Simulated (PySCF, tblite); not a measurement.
# C₇H₉FGe: geometry, infrared bands and NMR shifts

What infrared bands and NMR shifts should C₇H₉FGe (`C#C[C@@H]1C=C[C@@H](F)[GeH2][CH2]1`) show?

The runs use tblite 0.8.0 and PySCF 2.14.0, with density-fitted response routines of our own; the level of theory stands in each step. All values are computed, except where a source is named. Atoms are numbered from 0 throughout.

## 1. Starting geometry

18 atoms, charge 0, multiplicity 1; geometry from: force field or distance geometry start.

Bonds of the start (Å): C0–C1 1.22, C1–C2 1.48, C2–C3 1.48, C3–C4 1.32, C4–C5 1.46, C5–F6 1.39, C5–Ge7 1.96, Ge7–C8 1.93, C8–C2 1.48, C0–H9 1.06, C2–H10 1.10, C3–H11 1.10, C4–H12 1.08, C5–H13 1.10, Ge7–H14 1.56, Ge7–H15 1.57, C8–H16 1.10, C8–H17 1.12.

## 2. Relaxing the molecule with GFN2-xTB

Job settings and geometry (Å):

```
{"job": {"kind": "relax", "xc": "GFN2-xTB", "basis": "xTB"}, "charge": 0, "multiplicity": 1}
C      2.689900     1.107300    -0.478900
C      1.831800     0.247500    -0.514800
C      0.807200    -0.817400    -0.527200
C     -0.307000    -0.487400    -1.451000
C     -1.272600     0.379900    -1.193000
C     -1.321600     1.137400     0.052500
F     -2.647400     1.512700     0.222400
Ge    -0.932400    -0.072000     1.547400
C      0.457000    -1.222700     0.856600
H      3.418100     1.871400    -0.442400
H      1.316000    -1.678400    -0.987800
H     -0.376600    -1.009900    -2.419400
H     -2.046500     0.548600    -1.924900
H     -0.630400     1.989200     0.101400
H     -0.415600     0.738600     2.780400
H     -2.195200    -0.919400     1.930500
H      0.248200    -2.297800     0.954800
H      1.368300    -1.021100     1.481600
```

On the command line:

```
OMP_NUM_THREADS=1 python probes_run.py task.json out
```

This one command runs all jobs of the session in turn.

Output:

```text
step      E/eV     max force
  0    -710.36866    2.498
  1    -710.50813    4.151
  2    -710.55756    2.887
  3    -710.66360    0.592
  4    -710.69498    0.467
  5    -710.72393    0.869
  6    -710.74287    0.389
  7    -710.75650    0.231
  8    -710.76294    0.236
  9    -710.76797    0.177
 10    -710.77204    0.180
 11    -710.77540    0.118
 12    -710.77817    0.114
 13    -710.78052    0.101
 14    -710.78277    0.100
 15    -710.78510    0.105
 16    -710.78750    0.113
 17    -710.78971    0.102
 18    -710.79146    0.090
 19    -710.79294    0.093
 20    -710.79456    0.104
 21    -710.79650    0.104
 22    -710.79863    0.123
 23    -710.80088    0.130
 24    -710.80334    0.134
 25    -710.80603    0.152
 26    -710.80857    0.106
 27    -710.81052    0.090
 28    -710.81215    0.090
 29    -710.81404    0.131
 30    -710.81632    0.131
 31    -710.81853    0.129
 32    -710.82034    0.125
 33    -710.82197    0.105
 34    -710.82376    0.132
 35    -710.82563    0.107
 36    -710.82720    0.088
 37    -710.82835    0.093
 38    -710.82946    0.093
 39    -710.83092    0.093
 40    -710.83260    0.097
 41    -710.83397    0.086
 42    -710.83487    0.080
 43    -710.83561    0.076
 44    -710.83648    0.079
 45    -710.83773    0.081
 46    -710.83886    0.076
 47    -710.83995    0.095
 48    -710.84099    0.074
 49    -710.84202    0.074
 50    -710.84295    0.062
 51    -710.84376    0.075
 52    -710.84450    0.076
 53    -710.84521    0.074
 54    -710.84583    0.052
 55    -710.84634    0.055
 56    -710.84679    0.049
 57    -710.84722    0.054
 58    -710.84764    0.055
 59    -710.84802    0.041
 60    -710.84834    0.041
 61    -710.84861    0.046
 62    -710.84883    0.044
 63    -710.84902    0.032
 64    -710.84920    0.028
 65    -710.84940    0.034
 66    -710.84959    0.048
 67    -710.84976    0.047
 68    -710.84995    0.037
 69    -710.85015    0.038
 70    -710.85036    0.035
 71    -710.85053    0.047
 72    -710.85067    0.041
 73    -710.85082    0.033
 74    -710.85102    0.033
 75    -710.85123    0.046
 76    -710.85142    0.052
 77    -710.85162    0.045
 78    -710.85188    0.044
 79    -710.85224    0.049
 80    -710.85259    0.044
 81    -710.85287    0.039
 82    -710.85310    0.038
 83    -710.85338    0.041
 84    -710.85372    0.046
 85    -710.85402    0.039
 86    -710.85421    0.033
 87    -710.85433    0.031
 88    -710.85445    0.022
 89    -710.85456    0.024
 90    -710.85464    0.017
 91    -710.85469    0.015
 92    -710.85474    0.017
 93    -710.85483    0.023
 94    -710.85496    0.044
 95    -710.85511    0.034
 96    -710.85525    0.033
 97    -710.85535    0.029
 98    -710.85545    0.027
 99    -710.85555    0.043
100    -710.85564    0.036
101    -710.85570    0.017
102    -710.85576    0.019
103    -710.85583    0.047
104    -710.85591    0.048
105    -710.85600    0.050
106    -710.85607    0.015
107    -710.85611    0.014
108    -710.85614    0.037
109    -710.85618    0.023
110    -710.85623    0.018
111    -710.85629    0.016
112    -710.85631    0.012
113    -710.85633    0.014
114    -710.85635    0.014
115    -710.85638    0.016
116    -710.85641    0.013
117    -710.85642    0.009
```

Step by step: (not every step is listed)

```
step  energy from step 0 (eV)  largest force (eV/Å)
   0                   0.0000                2.4981
   1                  -0.1395                4.1509
   2                  -0.1889                2.8869
   3                  -0.2949                0.5922
   4                  -0.3263                0.4673
   5                  -0.3553                0.8691
   6                  -0.3742                0.3887
   7                  -0.3878                0.2306
   8                  -0.3943                0.2362
  18                  -0.4228                0.0899
  28                  -0.4435                0.0897
  38                  -0.4608                0.0926
  48                  -0.4723                0.0740
  58                  -0.4790                0.0555
  68                  -0.4813                0.0366
  78                  -0.4832                0.0436
  88                  -0.4858                0.0223
  98                  -0.4868                0.0273
 108                  -0.4875                0.0370
 112                  -0.4877                0.0123
 113                  -0.4877                0.0137
 114                  -0.4877                0.0136
 115                  -0.4877                0.0163
 116                  -0.4878                0.0135
 117                  -0.4878                0.0088
```

Distances of close pairs at the start and the end, largest changes first:

```
   bond  before (Å)  after (Å)  change (Å)
Ge7–H15       1.568      1.502      -0.066
  C2–C8       1.484      1.543      +0.059
Ge7–H14       1.563      1.504      -0.059
 Ge7–C8       1.932      1.982      +0.050
 C5–Ge7       1.962      2.004      +0.042
 C8–H17       1.123      1.089      -0.034
  C4–C5       1.459      1.487      +0.028
  C1–C2       1.478      1.453      -0.025
```

The end geometry stands in the next job.

## 3. Harmonic vibrations with GFN2-xTB

Job settings and geometry (Å):

```
{"job": {"kind": "ir", "xc": "GFN2-xTB", "basis": "xTB"}, "charge": 0, "multiplicity": 1}
C      2.355671     1.302381    -0.249106
C      1.702195     0.311954    -0.410467
C      0.895852    -0.884703    -0.581137
C     -0.267771    -0.604870    -1.498550
C     -1.223461     0.272518    -1.226133
C     -1.240751     1.118316    -0.003833
F     -2.497004     1.684123     0.168269
Ge    -0.752242     0.026054     1.604143
C      0.402612    -1.368907     0.798550
H      2.944651     2.161808    -0.123349
H      1.529537    -1.660906    -1.027454
H     -0.305625    -1.173848    -2.416352
H     -2.058041     0.410813    -1.899424
H     -0.547906     1.960957    -0.116098
H     -0.054861     0.871281     2.634840
H     -1.994372    -0.536993     2.233443
H     -0.158279    -2.295748     0.668859
H      1.261037    -1.587914     1.432143
```

Output:

```text
mode    cm-1     km/mol
  1      52.5      1.08
  2      81.9      0.38
  3     131.4      0.26
  4     187.8      4.38
  5     218.8      6.10
  6     255.4      3.62
  7     281.1      2.61
  8     321.5      4.30
  9     404.0     30.65
 10     442.6     12.69
 11     464.4     13.13
 12     494.8      6.69
 13     523.9      2.19
 14     583.7      1.41
 15     626.5     28.20
 16     633.8    183.30
 17     649.6     47.68
 18     667.7      4.10
 19     741.0      9.30
 20     767.5     14.88
 21     795.9     61.93
 22     827.6    190.45
 23     872.9      2.95
 24     901.1      1.58
 25     979.5     21.90
 26    1018.5     51.37
 27    1043.4      4.52
 28    1077.6      2.08
 29    1112.5     20.33
 30    1147.3      0.96
 31    1168.2      8.66
 32    1213.0      0.73
 33    1243.5      8.04
 34    1272.8      0.02
 35    1291.1      0.54
 36    1340.4      2.24
 37    1446.2      0.86
 38    1700.6     11.12
 39    1954.7    244.69
 40    2026.0    454.30
 41    2280.6     10.43
 42    2877.3     21.46
 43    2906.9     43.65
 44    2965.8     36.99
 45    2990.7     24.37
 46    3063.3      9.33
 47    3078.2     56.24
 48    3390.2      4.35
```

Which atoms move in the most intense modes:

```
cm⁻¹  km/mol                                 atoms
 634   183.3           H15 40 %, H14 25 %, H9 11 %
 650    47.7                     H9 53 %, H14 13 %
 796    61.9  C8 28 %, H17 25 %, H16 19 %, C3 11 %
 828   190.4                    H15 49 %, H14 47 %
1018    51.4                      C5 42 %, F6 21 %
1955   244.7                    H14 65 %, H15 34 %
2026   454.3                    H15 65 %, H14 34 %
3078    56.2                    H11 52 %, H12 40 %
```

## 4. NMR shieldings: PBE0/pcSseg-1

Same as in step 3 but for these lines:

```diff
@@ -1,2 +1,2 @@
-{"job": {"kind": "ir", "xc": "GFN2-xTB", "basis": "xTB"}, "charge": 0, "multiplicity": 1}
+{"job": {"kind": "nmr", "xc": "PBE0", "basis": "pcSseg-1"}, "charge": 0, "multiplicity": 1}
 C      2.355671     1.302381    -0.249106
```

Method: GIAO PBE0/pcSseg-1 NMR shielding, non-relativistic, gas phase.

Output:

```text
coarse grid: 71224 points
cycle   1  E = -2447.8476320941  dE =  5.834e-01  |g| = 1.000e+00  |ddm| = 4.126e+00
cycle   2  E = -2447.8137337975  dE =  3.390e-02  |g| = 1.076e+00  |ddm| = 1.343e+00
cycle   3  E = -2447.9473131208  dE = -1.336e-01  |g| = 1.391e-01  |ddm| = 7.918e-01
cycle   4  E = -2447.9497860425  dE = -2.473e-03  |g| = 6.281e-02  |ddm| = 1.502e-01
cycle   5  E = -2447.9504704440  dE = -6.844e-04  |g| = 1.182e-02  |ddm| = 6.001e-02
cycle   6  E = -2447.9504976582  dE = -2.721e-05  |g| = 4.836e-03  |ddm| = 1.319e-02
cycle   7  E = -2447.9505028748  dE = -5.217e-06  |g| = 1.592e-03  |ddm| = 4.498e-03
final grid: 151448 points
cycle   8  E = -2447.9505015721  dE =  1.805e-06  |g| = 3.216e-03  |ddm| = 4.697e-03
cycle   9  E = -2447.9504918321  dE =  9.740e-06  |g| = 7.056e-03  |ddm| = 7.279e-03
cycle  10  E = -2447.9505040259  dE = -1.219e-05  |g| = 4.461e-04  |ddm| = 5.028e-03
cycle  11  E = -2447.9505040645  dE = -3.856e-08  |g| = 4.572e-05  |ddm| = 3.905e-04
cycle  12  E = -2447.9505040649  dE = -4.738e-10  |g| = 1.058e-05  |ddm| = 5.545e-05
converged SCF energy = -2447.9505040649

GIAO shielding tensors (ppm)
atom      isotropic    diamagn.    paramagn.     s11        s22        s33       span
  0 C      109.825     258.292    -148.467     37.011     49.944    242.520    205.509
  1 C       98.025     266.655    -168.630     -6.927      4.216    296.785    303.712
  2 C      159.300     242.513     -83.213    151.214    157.640    169.045     17.832
  3 C       54.974     254.068    -199.094    -42.187     52.781    154.329    196.516
  4 C       42.332     252.296    -209.965    -61.763     51.355    137.404    199.167
  5 C       97.864     247.200    -149.336     55.504     83.231    154.856     99.352
  6 F      410.790     472.553     -61.763    362.595    431.382    438.395     75.800
  7 Ge    1496.981    2753.602   -1256.621   1439.850   1475.454   1575.639    135.788
  8 C      173.674     247.854     -74.180    152.527    171.377    197.118     44.590
  9 H       30.088      34.584      -4.496     24.592     25.255     40.416     15.824
 10 H       28.028      28.573      -0.544     23.873     24.978     35.233     11.360
 11 H       25.687      30.438      -4.750     22.717     26.698     27.648      4.931
 12 H       24.982      29.718      -4.736     23.018     25.397     26.531      3.512
 13 H       25.541      29.994      -4.453     20.888     27.155     28.581      7.693
 14 H       27.287      28.830      -1.543     21.132     21.893     38.837     17.704
 15 H       27.843      28.348      -0.506     21.385     22.092     40.050     18.665
 16 H       30.785      29.699       1.086     25.208     27.779     39.369     14.161
 17 H       30.330      29.247       1.083     25.480     27.785     37.725     12.245
```

Run time: 86 s. Hardware: 1 thread of Arm Neoverse N1, shared host; peak memory 0.99 GiB.

Shifts follow as δ = σ(reference) − σ, with reference shieldings (ppm) from runs at the same level and on the same kind of geometry: 1H TMS 31.72, 13C TMS 186.9, 19F CFCl3 170.9, 73Ge GeMe4 1331. The references are single molecules in the gas phase, so shifts against H2O, NH3, PH3, H3PO4 or CFCl3 are not on the usual liquid scales and can be off by tens of ppm.

```
atoms                                                  environment  σ (ppm)  δ (ppm)
   C4                                                    alkene CH     42.3    144.6
   C3                                                    alkene CH     55.0    132.0
   C5                            allylic sp3 CH bonded to F and Ge     97.9     89.1
   C1                                                alkyne carbon     98.0     88.9
   C0                                       terminal alkyne carbon    109.8     77.1
   C2                                               allylic sp3 CH    159.3     27.6
   C8                                         sp3 CH2 bonded to Ge    173.7     13.3
  H12                                     hydrogen on an alkene CH    24.98     6.73
  H13             hydrogen on an allylic sp3 CH bonded to F and Ge    25.54     6.18
  H11                                     hydrogen on an alkene CH    25.69     6.03
  H14  hydrogen on a germanium bonded to 2 C, in a 6-membered ring    27.29     4.43
  H15  hydrogen on a germanium bonded to 2 C, in a 6-membered ring    27.84     3.87
  H10                                hydrogen on an allylic sp3 CH    28.03     3.69
   H9                         hydrogen on a terminal alkyne carbon    30.09     1.63
  H17                          hydrogen on an sp3 CH2 bonded to Ge    30.33     1.39
  H16                          hydrogen on an sp3 CH2 bonded to Ge    30.79     0.93
   F6                                    fluorine on an sp3 carbon    410.8   -239.8
  Ge7           germanium bonded to 2 C, 2 H, in a 6-membered ring     1497     -166
```

Charges from the same density, by scheme (e):

```
atoms  Mulliken    IAO  Hirshfeld  ESP fit
   C0     -0.40  -0.25      -0.11    -0.40
   C1      0.31  -0.03      -0.03    -0.13
   C2     -0.28  -0.13      -0.01     0.39
   C3     -0.06  -0.17      -0.05    -0.39
   C4     -0.13  -0.16      -0.06    -0.10
   C5     -0.01  -0.05      -0.02     0.07
   F6     -0.34  -0.33      -0.13    -0.25
  Ge7      0.42   0.62       0.33     0.41
   C8     -0.37  -0.49      -0.14    -0.47
```

Mayer bond orders: C0–C1 2.56, C1–C2 0.95, C2–C3 1.00, C3–C4 1.87, C4–C5 1.01, C5–F6 0.81, C5–Ge7 0.87, Ge7–C8 0.92, C8–C2 1.01.

Ring of atoms C2, C3, C4, C5, Ge7, C8: NICS(0) -3.0, NICS(1) -3.9, NICS(1)zz -3.1 ppm (means of both faces).

## 5. Results

| quantity | value |
| --- | --- |
| strongest single infrared mode (GFN2-xTB) | 2026 cm⁻¹, 454 km/mol |
| zero-point energy (GFN2-xTB) | 80.8 kcal/mol |
| 13C shifts against TMS (PBE0/pcSseg-1) | 144.6, 132.0, 89.1, 88.9, 77.1, 27.6, 13.3 ppm |
| 1H shifts against TMS (PBE0/pcSseg-1) | 6.73, 6.18, 6.03, 4.43, 3.87, 3.69, 1.63, 1.39, 0.93 ppm |
| 19F shifts against CFCl3 (PBE0/pcSseg-1) | -239.8 ppm |
| 73Ge shifts against GeMe4 (PBE0/pcSseg-1) | -166 ppm |

**Reading.** The optimisation took 117 steps and gained 0.488 eV; among the close pairs (by a distance rule), Ge7–H15 changed most, from 1.568 to 1.502 Å. All 48 modes are real, so the xTB geometry is a minimum. The strongest single mode, at 2026 cm⁻¹, moves mainly H15 and H14. GFN2-xTB is a fitted tight-binding method: band positions and strengths are rough. Its intensities can rank the bands wrongly. At PBE0/pcSseg-1: The widest tensor belongs to C1: span 304 ppm, with a paramagnetic part of -169 ppm. Spin-orbit coupling is left out, which matters for shieldings and couplings at and beside the heavy atoms.
